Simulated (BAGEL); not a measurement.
**HF/def2-SVPD (density fitting with qzvpp-jkfit) run of Cu2 (SMILES [Cu][Cu])**

Aim: the electronic atomisation energy of Cu2 at HF/def2-SVPD (density fitting with qzvpp-jkfit), from 2 runs. 

Program for the calculation: BAGEL 1.2.2.

5 further runs of the same task are left out: 2 that didn't finish, 3 set aside as unsound or not needed.

**1. The structure to begin with**

Cu2 has 2 atoms, charge 0, and is taken as a singlet. As SMILES, `[Cu][Cu]`. Geometry: the measured bond length.

Bond lengths: Cu1–Cu2 2.220 Å.

**2. A single-point energy at HF/def2-SVPD (density fitting with qzvpp-jkfit)**

File hf.json:

```json
{ "bagel" : [

{
  "title" : "molecule",
  "basis" : "def2-svpd.json",
  "df_basis" : "qzvpp-jkfit",
  "angstrom" : true,
  "geometry" : [
    { "atom" : "Cu", "xyz" : [    0.000000,    0.000000,    0.000000 ] },
    { "atom" : "Cu", "xyz" : [    0.000000,    0.000000,    2.219700 ] }
  ]
},
{
  "title" : "hf"
},
{
  "title" : "print",
  "file" : "orbitals.molden",
  "orbitals" : true
}

]}
```

The basis set def2-SVPD is read from a file made from the Basis Set Exchange's data (not shown).

Command:

```bash
$ BAGEL_NUM_THREADS=1 BAGEL hf.json > hf.out
```

Log:

```text
* using 1 threads per process

  ===============================================================
  ===============================================================

  *** Geometry ***

  { "atom" : "Cu", "xyz" : [      0.000000,      0.000000,      0.000000 ] },
  { "atom" : "Cu", "xyz" : [      0.000000,      0.000000,      4.194625 ] },

  Number of auxiliary basis functions:      528

  Since a DF basis is specified, we compute 2- and 3-index integrals:
    o Being stored without compression. Storage requirement is 0.020 GB

  Number of basis functions:       68
  Number of electrons      :       58

    * METHOD: MOLECULE                             0.24

  *** RHF ***

  === Nuclear Repulsion ===
   200.4946768363

      * DIIS with orbital gradients will be used.

  === RHF iteration (def2-svpd.json) ===
      0      -3276.56096842          0.04351377           0.08
      1      -3273.78803572          0.09977430           0.08
      2      -3277.38691749          0.00340177           0.08
      3      -3277.39616693          0.00101978           0.08
      4      -3277.39699370          0.00036032           0.08
      5      -3277.39725297          0.00013672           0.08
      6      -3277.39729626          0.00004928           0.08
      7      -3277.39730297          0.00000873           0.08
      8      -3277.39730310          0.00000272           0.08
      9      -3277.39730312          0.00000112           0.08
     10      -3277.39730312          0.00000024           0.08
     11      -3277.39730312          0.00000009           0.08
     12      -3277.39730312          0.00000004           0.08
     13      -3277.39730312          0.00000002           0.08
     14      -3277.39730312          0.00000001           0.08
    * SCF iteration converged.

    * Permanent dipole moment:
           (    0.000000,    -0.000000,    -0.000000) a.u.

    * METHOD: HF                                   1.34

    * METHOD: PRINT                                0.01

  ===============================================================
```

Run time: 1.8 s. Hardware: 1 thread of Arm Neoverse V2, shared host; peak memory 0.1 GiB.

**3. The Cu atom, same level**

File input.json:

```json
{ "bagel" : [

{
  "title" : "molecule",
  "basis" : "def2-svpd.json",
  "df_basis" : "qzvpp-jkfit",
  "angstrom" : true,
  "geometry" : [
    { "atom" : "Cu", "xyz" : [    0.000000,    0.000000,    0.000000 ] }
  ]
},
{ "title" : "uhf", "nopen" : 1 },
{ "title" : "print", "file" : "orbitals.molden", "orbitals" : true }

]}
```

The basis set def2-SVPD is read from a file made from the Basis Set Exchange's data (not shown).

Run the same way, it converges to -1638.68863 Eh (log not shown).

**4. Results**

At HF/def2-SVPD (density fitting with qzvpp-jkfit):

| quantity | value |
| --- | --- |
| molecule: total energy | -3277.39730 Eh |
| molecule: dipole moment | 0.00 D |
| molecule: HOMO energy | -6.24 eV |
| molecule: LUMO energy | 0.45 eV |
| molecule: HOMO–LUMO gap | 6.69 eV |
| Cu atom: total energy | -1638.68863 Eh |
| Cu atom: dipole moment | 0.00 D |
| Cu atom: ⟨S²⟩ | 0.750 |
| electronic atomisation energy | 0.545 eV |

What this shows: Taking the molecule apart into free atoms costs 0.55 eV (12.6 kcal/mol), before zero-point energy and without spin-orbit coupling. Hartree–Fock lacks the correlation of the bonding pairs, which as a rule makes this value much too low; in minimal bases other errors can mask that.
